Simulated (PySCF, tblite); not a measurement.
# C5H10BNO: diradical character

Wanted: diradical character for C5H10BNO (`C=CC(=O)NB(C)C`).

Programs: tblite 0.8.0 and PySCF 2.14.0, with routines of our own; each step states its level. All values are computed. Atoms count from 0.

## Step 1: The system as given

18 atoms, charge 0, high-spin multiplicity 1; geometry from: distance geometry.

## Step 2: Relaxing the molecule with GFN2-xTB, multiplicity 1

What the job is given:

```
{"job": {"kind": "relax", "method": "GFN2-xTB"}, "charge": 0, "multiplicity": 1}
C      3.552400     0.412800    -0.281700
C      2.458700    -0.038100     0.314700
C      1.116600     0.157900    -0.182700
O      0.897400     0.790100    -1.248400
N      0.050600    -0.401900     0.595800
B     -1.408800    -0.274700     0.195800
C     -2.227700     0.992300     0.732100
C     -1.982300    -1.122500    -1.006400
H      4.547800     0.231300     0.146500
H      3.509200     0.983400    -1.223100
H      2.634400    -0.593400     1.248700
H      0.248200    -0.927200     1.483400
H     -2.789700     1.382000    -0.147700
H     -1.440900     1.715800     1.068700
H     -2.855400     0.750400     1.597100
H     -1.853700    -2.213900    -0.826600
H     -3.069200    -0.968300    -1.165400
H     -1.387600    -0.876000    -1.907500
```

Run with:

```sh
> OMP_NUM_THREADS=1 python exch_run.py task.json out
```

The driver reads the jobs from task.json and runs them one after another.

The program printed:

```text
step      E/eV     max force
  0    -652.36358    5.168
  1    -652.79044    4.156
  2    -652.93796    1.266
  3    -653.02161    0.874
  4    -653.07273    0.424
  5    -653.08307    0.280
  6    -653.10657    0.466
  7    -653.11717    0.297
  8    -653.12793    0.238
  9    -653.13689    0.313
 10    -653.14584    0.299
 11    -653.15142    0.205
 12    -653.15420    0.126
 13    -653.15629    0.146
 14    -653.15877    0.156
 15    -653.16158    0.153
 16    -653.16421    0.099
 17    -653.16644    0.120
 18    -653.16863    0.150
 19    -653.17107    0.187
 20    -653.17373    0.144
 21    -653.17657    0.136
 22    -653.17990    0.138
 23    -653.18454    0.233
 24    -653.19107    0.304
 25    -653.19857    0.255
 26    -653.20650    0.235
 27    -653.21419    0.250
 28    -653.22112    0.254
 29    -653.23010    0.287
 30    -653.24463    0.375
 31    -653.26401    0.579
 32    -653.30457    0.623
 33    -653.35178    0.642
 34    -653.36747    1.104
 35    -653.40402    0.664
 36    -653.43419    0.777
 37    -653.46275    0.747
 38    -653.48454    0.514
 39    -653.50624    0.867
 40    -653.52189    0.363
 41    -653.53448    0.245
 42    -653.54435    0.323
 43    -653.54767    0.182
 44    -653.55470    0.140
 45    -653.56078    0.140
 46    -653.56441    0.118
 47    -653.56734    0.149
 48    -653.57022    0.190
 49    -653.57336    0.176
 50    -653.57606    0.148
 51    -653.57836    0.112
 52    -653.57989    0.095
 53    -653.58154    0.121
 54    -653.58350    0.155
 55    -653.58570    0.123
 56    -653.58786    0.103
 57    -653.58974    0.106
 58    -653.59129    0.109
 59    -653.59253    0.094
 60    -653.59392    0.108
 61    -653.59554    0.117
 62    -653.59734    0.116
 63    -653.59947    0.105
 64    -653.60214    0.139
 65    -653.60541    0.147
 66    -653.60890    0.133
 67    -653.61184    0.123
 68    -653.61452    0.133
 69    -653.61744    0.174
 70    -653.62128    0.149
 71    -653.62563    0.217
 72    -653.62980    0.197
 73    -653.63333    0.160
 74    -653.63660    0.127
 75    -653.63862    0.181
 76    -653.64057    0.201
 77    -653.64236    0.180
 78    -653.64457    0.116
 79    -653.64626    0.088
 80    -653.64822    0.134
 81    -653.65033    0.142
 82    -653.65408    0.182
 83    -653.65881    0.177
 84    -653.66183    0.210
 85    -653.66456    0.185
 86    -653.66650    0.097
 87    -653.66663    0.221
 88    -653.66842    0.187
 89    -653.66909    0.066
 90    -653.66987    0.063
 91    -653.67100    0.059
 92    -653.67149    0.064
 93    -653.67204    0.039
 94    -653.67238    0.042
 95    -653.67274    0.048
 96    -653.67318    0.054
 97    -653.67378    0.053
 98    -653.67441    0.065
 99    -653.67501    0.055
100    -653.67567    0.060
101    -653.67667    0.074
102    -653.67819    0.091
103    -653.68008    0.094
104    -653.68186    0.091
105    -653.68288    0.089
106    -653.68336    0.085
107    -653.68402    0.053
108    -653.68478    0.053
109    -653.68538    0.070
110    -653.68594    0.047
111    -653.68625    0.035
112    -653.68644    0.031
113    -653.68658    0.027
114    -653.68673    0.023
115    -653.68691    0.030
116    -653.68714    0.030
117    -653.68739    0.034
118    -653.68764    0.036
119    -653.68786    0.032
120    -653.68808    0.034
121    -653.68837    0.042
122    -653.68883    0.061
123    -653.68955    0.073
124    -653.69048    0.071
125    -653.69126    0.051
126    -653.69168    0.055
127    -653.69210    0.059
128    -653.69244    0.062
129    -653.69297    0.048
130    -653.69345    0.063
131    -653.69394    0.059
132    -653.69427    0.041
133    -653.69449    0.030
134    -653.69468    0.033
135    -653.69486    0.033
136    -653.69497    0.030
137    -653.69503    0.014
```

Relaxation path: (not every step is listed)

| step | energy from step 0 (eV) | largest force (eV/Å) |
| --- | --- | --- |
| 0 | 0.0000 | 5.1685 |
| 1 | -0.4269 | 4.1559 |
| 2 | -0.5744 | 1.2661 |
| 3 | -0.6580 | 0.8738 |
| 4 | -0.7092 | 0.4243 |
| 5 | -0.7195 | 0.2800 |
| 6 | -0.7430 | 0.4656 |
| 7 | -0.7536 | 0.2974 |
| 8 | -0.7644 | 0.2382 |
| 20 | -0.8102 | 0.1439 |
| 32 | -0.9410 | 0.6226 |
| 44 | -1.1911 | 0.1396 |
| 56 | -1.2243 | 0.1030 |
| 68 | -1.2509 | 0.1335 |
| 80 | -1.2846 | 0.1339 |
| 92 | -1.3079 | 0.0640 |
| 104 | -1.3183 | 0.0909 |
| 116 | -1.3236 | 0.0299 |
| 128 | -1.3289 | 0.0625 |
| 132 | -1.3307 | 0.0413 |
| 133 | -1.3309 | 0.0302 |
| 134 | -1.3311 | 0.0331 |
| 135 | -1.3313 | 0.0334 |
| 136 | -1.3314 | 0.0300 |
| 137 | -1.3315 | 0.0145 |

Close pairs (by a distance rule), those that changed most:

| bond | before (Å) | after (Å) | change (Å) |
| --- | --- | --- | --- |
| N4–B5 | 1.519 | 1.425 | -0.094 |
| C2–N4 | 1.434 | 1.380 | -0.054 |
| C2–O3 | 1.258 | 1.210 | -0.048 |
| C1–C2 | 1.445 | 1.489 | +0.045 |
| N4–H11 | 1.050 | 1.012 | -0.038 |
| C6–H13 | 1.121 | 1.089 | -0.032 |
| C6–H12 | 1.114 | 1.088 | -0.026 |
| C7–H15 | 1.114 | 1.089 | -0.025 |

The end geometry stands in the next job.

## Step 3: Relaxing the molecule at PBE0-D3(BJ)/def2-SVP, multiplicity 1

What the job is given:

```
{"job": {"kind": "geom", "xc": "PBE0", "basis": "def2-SVP", "d3": "d3bj", "grid": 1, "mult": 1}, "charge": 0, "multiplicity": 1}
C      3.594116    -0.023318    -0.302442
C      2.442394     0.233978     0.299483
C      1.150580    -0.140430    -0.340168
O      1.098030    -0.729006    -1.396388
N      0.036667     0.241649     0.378520
B     -1.340089     0.031255     0.076985
C     -2.397960     0.590871     1.112856
C     -1.773410    -0.733150    -1.227207
H      4.547630     0.225865     0.131025
H      3.594609    -0.501379    -1.268802
H      2.402483     0.715484     1.267609
H      0.256199     0.735169     1.234091
H     -3.103667     1.261141     0.625494
H     -1.957423     1.130058     1.949850
H     -2.993694    -0.221773     1.525847
H     -1.376544    -1.747063    -1.225692
H     -2.850773    -0.791680    -1.358950
H     -1.346665    -0.265036    -2.112125
```

The program printed:

```text
step   0  E = -350.76876618  max force = 0.012084
step   1  E = -350.77033155  max force = 0.003183
step   2  E = -350.76946877  max force = 0.007355
step   3  E = -350.77040029  max force = 0.002980
step   4  E = -350.77055324  max force = 0.001551
step   5  E = -350.77053517  max force = 0.002183
step   6  E = -350.77057571  max force = 0.000757
step   7  E = -350.77058085  max force = 0.000256
optimisation converged
```

Wall time 98 s (1 thread of Intel Xeon Platinum 8375C at 2.90GHz, shared host); peak memory 0.68 GiB.

The steps of the relaxation: (the energy doesn't fall at every step)

| step | energy from step 0 (eV) | largest force component (eV/Å) |
| --- | --- | --- |
| 0 | 0.0000 | 0.6214 |
| 1 | -0.0426 | 0.1637 |
| 2 | -0.0191 | 0.3782 |
| 3 | -0.0445 | 0.1532 |
| 4 | -0.0486 | 0.0798 |
| 5 | -0.0481 | 0.1123 |
| 6 | -0.0492 | 0.0389 |
| 7 | -0.0494 | 0.0132 |

Distances of close pairs at the start and the end, largest changes first:

| bond | before (Å) | after (Å) | change (Å) |
| --- | --- | --- | --- |
| C0–H9 | 1.078 | 1.094 | +0.016 |
| C0–H8 | 1.077 | 1.092 | +0.016 |
| C6–H14 | 1.089 | 1.104 | +0.015 |
| C6–H12 | 1.088 | 1.103 | +0.015 |
| C7–H15 | 1.089 | 1.103 | +0.014 |
| N4–B5 | 1.425 | 1.439 | +0.014 |
| C1–H10 | 1.082 | 1.096 | +0.014 |
| C7–H17 | 1.088 | 1.102 | +0.013 |

The end geometry stands in the next job.

| at the end point | value |
| --- | --- |
| point group (found at 0.08 Å tolerance) | Cs |
| dipole moment (D) | n/a |

## Step 4: Relaxing the molecule at PBE0-D3(BJ)/def2-SVP, multiplicity 3

What the job is given:

```
{"job": {"kind": "geom", "xc": "PBE0", "basis": "def2-SVP", "d3": "d3bj", "grid": 1, "mult": 3, "from_first": true}, "charge": 0, "multiplicity": 3}
C      3.612451    -0.040899    -0.313337
C      2.461521     0.249927     0.294690
C      1.161133    -0.132715    -0.335677
O      1.105751    -0.723720    -1.391031
N      0.039927     0.246324     0.387933
B     -1.349246     0.033276     0.080102
C     -2.403250     0.581453     1.116336
C     -1.790124    -0.720433    -1.222681
H      4.580980     0.223562     0.117097
H      3.588224    -0.562835    -1.274793
H      2.449179     0.770149     1.258790
H      0.252541     0.737679     1.249247
H     -3.116330     1.251103     0.605680
H     -1.985772     1.118761     1.982537
H     -3.013018    -0.257245     1.495624
H     -1.367049    -1.738674    -1.234998
H     -2.882886    -0.783723    -1.329127
H     -1.361551    -0.239354    -2.116407
```

The program printed:

```text
step   0  E = -350.63288907  max force = 0.169156
step   1  E = -350.65567420  max force = 0.028263
step   2  E = -350.64717524  max force = 0.045862
step   3  E = -350.65481249  max force = 0.034166
step   4  E = -350.65894267  max force = 0.009057
step   5  E = -350.65972160  max force = 0.003921
step   6  E = -350.65981294  max force = 0.002228
step   7  E = -350.65981266  max force = 0.001558
step   8  E = -350.65985779  max force = 0.000570
step   9  E = -350.65986774  max force = 0.000415
optimisation converged
```

It took 3 min on 1 thread of Intel Xeon Platinum 8375C at 2.90GHz, shared host; peak memory 0.63 GiB.

Relaxation path: (the energy doesn't fall at every step)

| step | energy from step 0 (eV) | largest force component (eV/Å) |
| --- | --- | --- |
| 0 | 0.0000 | 8.6984 |
| 1 | -0.6200 | 1.4533 |
| 2 | -0.3887 | 2.3583 |
| 3 | -0.5966 | 1.7569 |
| 4 | -0.7090 | 0.4657 |
| 5 | -0.7302 | 0.2016 |
| 6 | -0.7326 | 0.1146 |
| 7 | -0.7326 | 0.0801 |
| 8 | -0.7339 | 0.0293 |
| 9 | -0.7341 | 0.0213 |

Close pairs (by a distance rule), those that changed most:

| bond | before (Å) | after (Å) | change (Å) |
| --- | --- | --- | --- |
| C0–C1 | 1.334 | 1.507 | +0.173 |
| C1–C2 | 1.495 | 1.435 | -0.060 |
| C2–O3 | 1.211 | 1.233 | +0.022 |
| C2–N4 | 1.387 | 1.395 | +0.008 |
| N4–B5 | 1.439 | 1.432 | -0.007 |
| C0–H9 | 1.094 | 1.089 | -0.005 |
| C0–H8 | 1.092 | 1.089 | -0.003 |
| B5–C7 | 1.568 | 1.571 | +0.003 |

The end geometry:

| atom | x (Å) | y (Å) | z (Å) |
| --- | --- | --- | --- |
| C0 | 3.7024 | -0.0848 | -0.3960 |
| C1 | 2.4216 | 0.2674 | 0.3153 |
| C2 | 1.1618 | -0.0840 | -0.2754 |
| O3 | 1.1277 | -0.6746 | -1.3574 |
| N4 | 0.0102 | 0.2694 | 0.4286 |
| B5 | -1.3626 | 0.0374 | 0.0951 |
| C6 | -2.4425 | 0.5707 | 1.1155 |
| C7 | -1.7796 | -0.7193 | -1.2175 |
| H8 | 4.6648 | 0.1982 | 0.0283 |
| H9 | 3.6345 | -0.6281 | -1.3377 |
| H10 | 2.4698 | 0.7835 | 1.2788 |
| H11 | 0.1947 | 0.7590 | 1.2972 |
| H12 | -3.1475 | 1.2423 | 0.5962 |
| H13 | -2.0451 | 1.1040 | 1.9938 |
| H14 | -3.0564 | -0.2726 | 1.4771 |
| H15 | -1.3434 | -1.7317 | -1.2336 |
| H16 | -2.8707 | -0.7988 | -1.3313 |
| H17 | -1.3569 | -0.2255 | -2.1070 |

| at the end point | value |
| --- | --- |
| point group (found at 0.08 Å tolerance) | Cs |
| dipole moment (D) | n/a |
| ⟨S²⟩ | 2.016 |

## Step 5: Diradical character (C₅H₁₀BNO (triplet)): CASSCF and SC-NEVPT2/def2-SVP (2,2), geometry of multiplicity 1

The job, as its differences from that of step 4:

```diff
@@ -1,2 +1,2 @@
-{"job": {"kind": "geom", "xc": "PBE0", "basis": "def2-SVP", "d3": "d3bj", "grid": 1, "mult": 3, "from_first": true}, "charge": 0, "multiplicity": 3}
+{"job": {"kind": "cas", "basis": "def2-SVP", "active": "natural", "max": 6}, "charge": 0, "high_spin_multiplicity": 3}
 C      3.612451    -0.040899    -0.313337
```

Level: CASSCF and SC-NEVPT2/def2-SVP spin states, gas phase.

The program printed:

```text
start orbitals: natural orbitals of the high-spin HF determinant (converged)
active space: 2 electrons in 2 orbitals, 29 closed; orbitals optimised for multiplicities 3 1
macro   0  E = -348.9039452836  dE =  0.000e+00  |g| = 1.534e-01
macro   1  E = -348.9076245037  dE = -3.679e-03  |g| = 5.969e-02
macro   2  E = -348.9084247490  dE = -8.002e-04  |g| = 2.419e-02
macro   3  E = -348.9085883132  dE = -1.636e-04  |g| = 1.579e-02
macro   4  E = -348.9086293502  dE = -4.104e-05  |g| = 7.427e-03
macro   5  E = -348.9086335653  dE = -4.215e-06  |g| = 2.453e-03
macro   6  E = -348.9086340851  dE = -5.198e-07  |g| = 7.126e-04
macro   7  E = -348.9086341450  dE = -5.988e-08  |g| = 2.626e-04
CASSCF converged, mean energy = -348.9086341450
2S+1 = 3  root 0  E(CAS) = -348.83590469  E(NEVPT2) = -349.90578982  occupations 1.000 1.000
2S+1 = 1  root 0  E(CAS) = -348.98136360  E(NEVPT2) = -350.06572158  occupations 1.906 0.094
2S+1 = 1  root 1  E(CAS) = -348.60914276  E(NEVPT2) = -349.80297685  occupations 1.262 0.738
2S+1 = 1  root 2  E(CAS) = -348.43152764  E(NEVPT2) = -349.63165047  occupations 1.921 0.079
D(spin-spin) = -0.3666 cm-1, E/D = 0.068
D(spin-orbit) = 0.0000 cm-1, D(total) = -0.3666 cm-1, E/D = 0.068
```

It took 14 s on 1 thread of Intel Xeon Platinum 8375C at 2.90GHz, shared host; peak memory 0.5 GiB.

From this job:

| quantity | value |
| --- | --- |
| low less high spin (NEVPT2) | -100.4 kcal/mol |
| diradical index y0 | 0.09 |
| zero-field D | -0.367 cm⁻¹ |

Mulliken spin populations of the high-spin state:

C0 0.98; C1 0.90; C2 0.04; O3 0.06; N4 0.01; B5 0.01; C6 0.00; C7 0.00; H8 0.01; H9 0.01; H10 0.01; H11 0.00; H12 0.00; H13 0.00; H14 0.00; H15 0.00; H16 0.00; H17 0.00

## Step 6: Diradical character (C₅H₁₀BNO (triplet)): PBE/def2-SVP, geometry of multiplicity 1

The job, as its differences from that of step 5:

```diff
@@ -1,2 +1,2 @@
-{"job": {"kind": "cas", "basis": "def2-SVP", "active": "natural", "max": 6}, "charge": 0, "high_spin_multiplicity": 3}
+{"job": {"kind": "bs", "xc": "PBE", "basis": "def2-SVP", "rks": true, "grid": 1}, "charge": 0, "high_spin_multiplicity": 3}
 C      3.612451    -0.040899    -0.313337
```

Level: PBE/def2-SVP high-spin, broken-symmetry and restricted single points, gas phase.

The program printed:

```text
high-spin state, multiplicity 3
final grid: 66104 points
cycle   1  E = -350.3958103254  dE =  1.169e-01  |g| = 5.731e-01  |ddm| = 1.279e+00
cycle   2  E = -349.4066753890  dE =  9.891e-01  |g| = 1.507e+00  |ddm| = 2.097e+00
cycle   3  E = -350.4488991773  dE = -1.042e+00  |g| = 4.749e-01  |ddm| = 1.340e+00
cycle   4  E = -350.5219311744  dE = -7.303e-02  |g| = 3.123e-01  |ddm| = 1.074e+00
cycle   5  E = -350.5284825820  dE = -6.551e-03  |g| = 2.754e-01  |ddm| = 1.034e+00
cycle   6  E = -350.5448375270  dE = -1.635e-02  |g| = 2.299e-01  |ddm| = 1.009e+00
cycle   7  E = -350.5359885340  dE =  8.849e-03  |g| = 2.573e-01  |ddm| = 9.683e-01
cycle   8  E = -350.5497506628  dE = -1.376e-02  |g| = 2.197e-01  |ddm| = 1.258e-01
cycle   9  E = -350.5546041135  dE = -4.853e-03  |g| = 2.045e-01  |ddm| = 4.585e-02
cycle  10  E = -350.5459225348  dE =  8.682e-03  |g| = 2.348e-01  |ddm| = 1.058e-01
cycle  11  E = -350.5304783880  dE =  1.544e-02  |g| = 2.739e-01  |ddm| = 1.134e-01
cycle  12  E = -350.5588980737  dE = -2.842e-02  |g| = 1.928e-01  |ddm| = 2.186e-01
cycle  13  E = -350.5563784202  dE =  2.520e-03  |g| = 1.949e-01  |ddm| = 1.045e-01
cycle  14  E = -350.5827174225  dE = -2.634e-02  |g| = 5.537e-02  |ddm| = 4.668e-01
cycle  15  E = -350.5456377060  dE =  3.708e-02  |g| = 2.324e-01  |ddm| = 4.905e-01
cycle  16  E = -350.5725915779  dE = -2.695e-02  |g| = 1.299e-01  |ddm| = 2.419e-01
cycle  17  E = -350.5755175246  dE = -2.926e-03  |g| = 1.163e-01  |ddm| = 4.946e-02
cycle  18  E = -350.5783243518  dE = -2.807e-03  |g| = 9.571e-02  |ddm| = 3.931e-02
cycle  19  E = -350.5830699569  dE = -4.746e-03  |g| = 4.428e-02  |ddm| = 9.377e-02
cycle  20  E = -350.5842179688  dE = -1.148e-03  |g| = 1.271e-02  |ddm| = 5.477e-02
cycle  21  E = -350.5843055991  dE = -8.763e-05  |g| = 3.540e-03  |ddm| = 1.767e-02
cycle  22  E = -350.5841891636  dE =  1.164e-04  |g| = 1.407e-02  |ddm| = 3.314e-02
cycle  23  E = -350.5843151161  dE = -1.260e-04  |g| = 2.473e-04  |ddm| = 2.462e-02
cycle  24  E = -350.5843146942  dE =  4.219e-07  |g| = 8.691e-04  |ddm| = 2.307e-03
cycle  25  E = -350.5843150588  dE = -3.646e-07  |g| = 4.125e-04  |ddm| = 7.160e-04
cycle  26  E = -350.5843151585  dE = -9.965e-08  |g| = 1.216e-04  |ddm| = 5.054e-04
cycle  27  E = -350.5843151663  dE = -7.812e-09  |g| = 4.777e-05  |ddm| = 2.801e-04
converged SCF energy = -350.5843151663

broken-symmetry state, M_S = 0, start: spins of the second site flipped
final grid: 66104 points
cycle   1  E = -350.6928871997  dE = -1.154e-01  |g| = 2.230e-01  |ddm| = 1.120e+00
cycle   2  E = -350.4768165247  dE =  2.161e-01  |g| = 7.282e-01  |ddm| = 1.174e+00
cycle   3  E = -350.7168983706  dE = -2.401e-01  |g| = 5.085e-02  |ddm| = 8.808e-01
cycle   4  E = -350.7171194878  dE = -2.211e-04  |g| = 4.811e-02  |ddm| = 8.904e-02
cycle   5  E = -350.7183760239  dE = -1.257e-03  |g| = 1.281e-02  |ddm| = 5.312e-02
cycle   6  E = -350.7184863308  dE = -1.103e-04  |g| = 5.874e-03  |ddm| = 1.737e-02
cycle   7  E = -350.7185242929  dE = -3.796e-05  |g| = 3.331e-03  |ddm| = 1.289e-02
cycle   8  E = -350.7185365600  dE = -1.227e-05  |g| = 1.320e-03  |ddm| = 8.406e-03
cycle   9  E = -350.7185380411  dE = -1.481e-06  |g| = 2.792e-04  |ddm| = 2.643e-03
cycle  10  E = -350.7185381148  dE = -7.375e-08  |g| = 1.122e-04  |ddm| = 7.749e-04
cycle  11  E = -350.7185381199  dE = -5.020e-09  |g| = 8.153e-05  |ddm| = 2.232e-04
converged SCF energy = -350.7185381199

<S^2> high spin = 2.0043, broken symmetry = 0.0000
E(HS) - E(BS) = 29458.53 cm-1
J_noodleman = -29458.53 cm-1
J_unprojected = -14729.27 cm-1
J_yamaguchi = -14697.68 cm-1

restricted closed-shell singlet
final grid: 66104 points
cycle   1  E = -350.4114415080  dE =  2.771e-01  |g| = 1.147e+00  |ddm| = 1.894e+00
cycle   2  E = -349.5414099874  dE =  8.700e-01  |g| = 2.281e+00  |ddm| = 3.331e+00
cycle   3  E = -350.6987407842  dE = -1.157e+00  |g| = 2.901e-01  |ddm| = 1.901e+00
cycle   4  E = -350.7079589631  dE = -9.218e-03  |g| = 2.120e-01  |ddm| = 4.068e-01
cycle   5  E = -350.7179815252  dE = -1.002e-02  |g| = 4.399e-02  |ddm| = 1.944e-01
cycle   6  E = -350.7184174202  dE = -4.359e-04  |g| = 2.187e-02  |ddm| = 5.348e-02
cycle   7  E = -350.7185263756  dE = -1.090e-04  |g| = 6.685e-03  |ddm| = 2.594e-02
cycle   8  E = -350.7185378014  dE = -1.143e-05  |g| = 1.048e-03  |ddm| = 7.862e-03
cycle   9  E = -350.7185380997  dE = -2.984e-07  |g| = 2.954e-04  |ddm| = 1.456e-03
cycle  10  E = -350.7185381197  dE = -2.002e-08  |g| = 1.102e-04  |ddm| = 3.513e-04
cycle  11  E = -350.7185381230  dE = -3.221e-09  |g| = 2.135e-05  |ddm| = 1.301e-04
converged SCF energy = -350.7185381230
```

Wall time 68 s (1 thread of Intel Xeon Platinum 8375C at 2.90GHz, shared host); peak memory 0.57 GiB.

The broken-symmetry state collapsed to a closed shell, so its J has no meaning.

Key values:

| quantity | value |
| --- | --- |
| closed shell less high spin | -84.2 kcal/mol |

## Step 7: Diradical character (C₅H₁₀BNO (triplet)): CASSCF and SC-NEVPT2/def2-SVP, X2C (2,2), geometry of multiplicity 1

The job, as its differences from that of step 6:

```diff
@@ -1,2 +1,2 @@
-{"job": {"kind": "bs", "xc": "PBE", "basis": "def2-SVP", "rks": true, "grid": 1}, "charge": 0, "high_spin_multiplicity": 3}
+{"job": {"kind": "cas", "basis": "def2-SVP", "active": "natural", "max": 8, "x2c": true}, "charge": 0, "high_spin_multiplicity": 3}
 C      3.612451    -0.040899    -0.313337
```

Method: CASSCF and SC-NEVPT2/def2-SVP spin states, scalar X2C, gas phase.

The program printed:

```text
start orbitals: natural orbitals of the high-spin HF determinant (converged)
active space: 2 electrons in 2 orbitals, 29 closed; orbitals optimised for multiplicities 3 1
macro   0  E = -349.0546513203  dE =  0.000e+00  |g| = 1.534e-01
macro   1  E = -349.0583460243  dE = -3.695e-03  |g| = 5.982e-02
macro   2  E = -349.0591537259  dE = -8.077e-04  |g| = 2.434e-02
macro   3  E = -349.0593190779  dE = -1.654e-04  |g| = 1.588e-02
macro   4  E = -349.0593605700  dE = -4.149e-05  |g| = 7.468e-03
macro   5  E = -349.0593648382  dE = -4.268e-06  |g| = 2.470e-03
macro   6  E = -349.0593653650  dE = -5.269e-07  |g| = 7.178e-04
macro   7  E = -349.0593654257  dE = -6.072e-08  |g| = 2.645e-04
CASSCF converged, mean energy = -349.0593654257
2S+1 = 3  root 0  E(CAS) = -348.98665957  E(NEVPT2) = -350.05698178  occupations 1.000 1.000
2S+1 = 1  root 0  E(CAS) = -349.13207128  E(NEVPT2) = -350.21687568  occupations 1.906 0.094
2S+1 = 1  root 1  E(CAS) = -348.75984939  E(NEVPT2) = -349.95419929  occupations 1.261 0.739
2S+1 = 1  root 2  E(CAS) = -348.58233779  E(NEVPT2) = -349.78293608  occupations 1.921 0.079
D(spin-spin) = -0.3667 cm-1, E/D = 0.068
D(spin-orbit) = 0.0000 cm-1, D(total) = -0.3667 cm-1, E/D = 0.068
```

It took 14 s on 1 thread of Intel Xeon Platinum 8375C at 2.90GHz, shared host; peak memory 0.57 GiB.

Key values:

| quantity | value |
| --- | --- |
| low less high spin (NEVPT2) | -100.3 kcal/mol |
| diradical index y0 | 0.09 |
| zero-field D | -0.367 cm⁻¹ |

(Continued in part 2 of 3.)
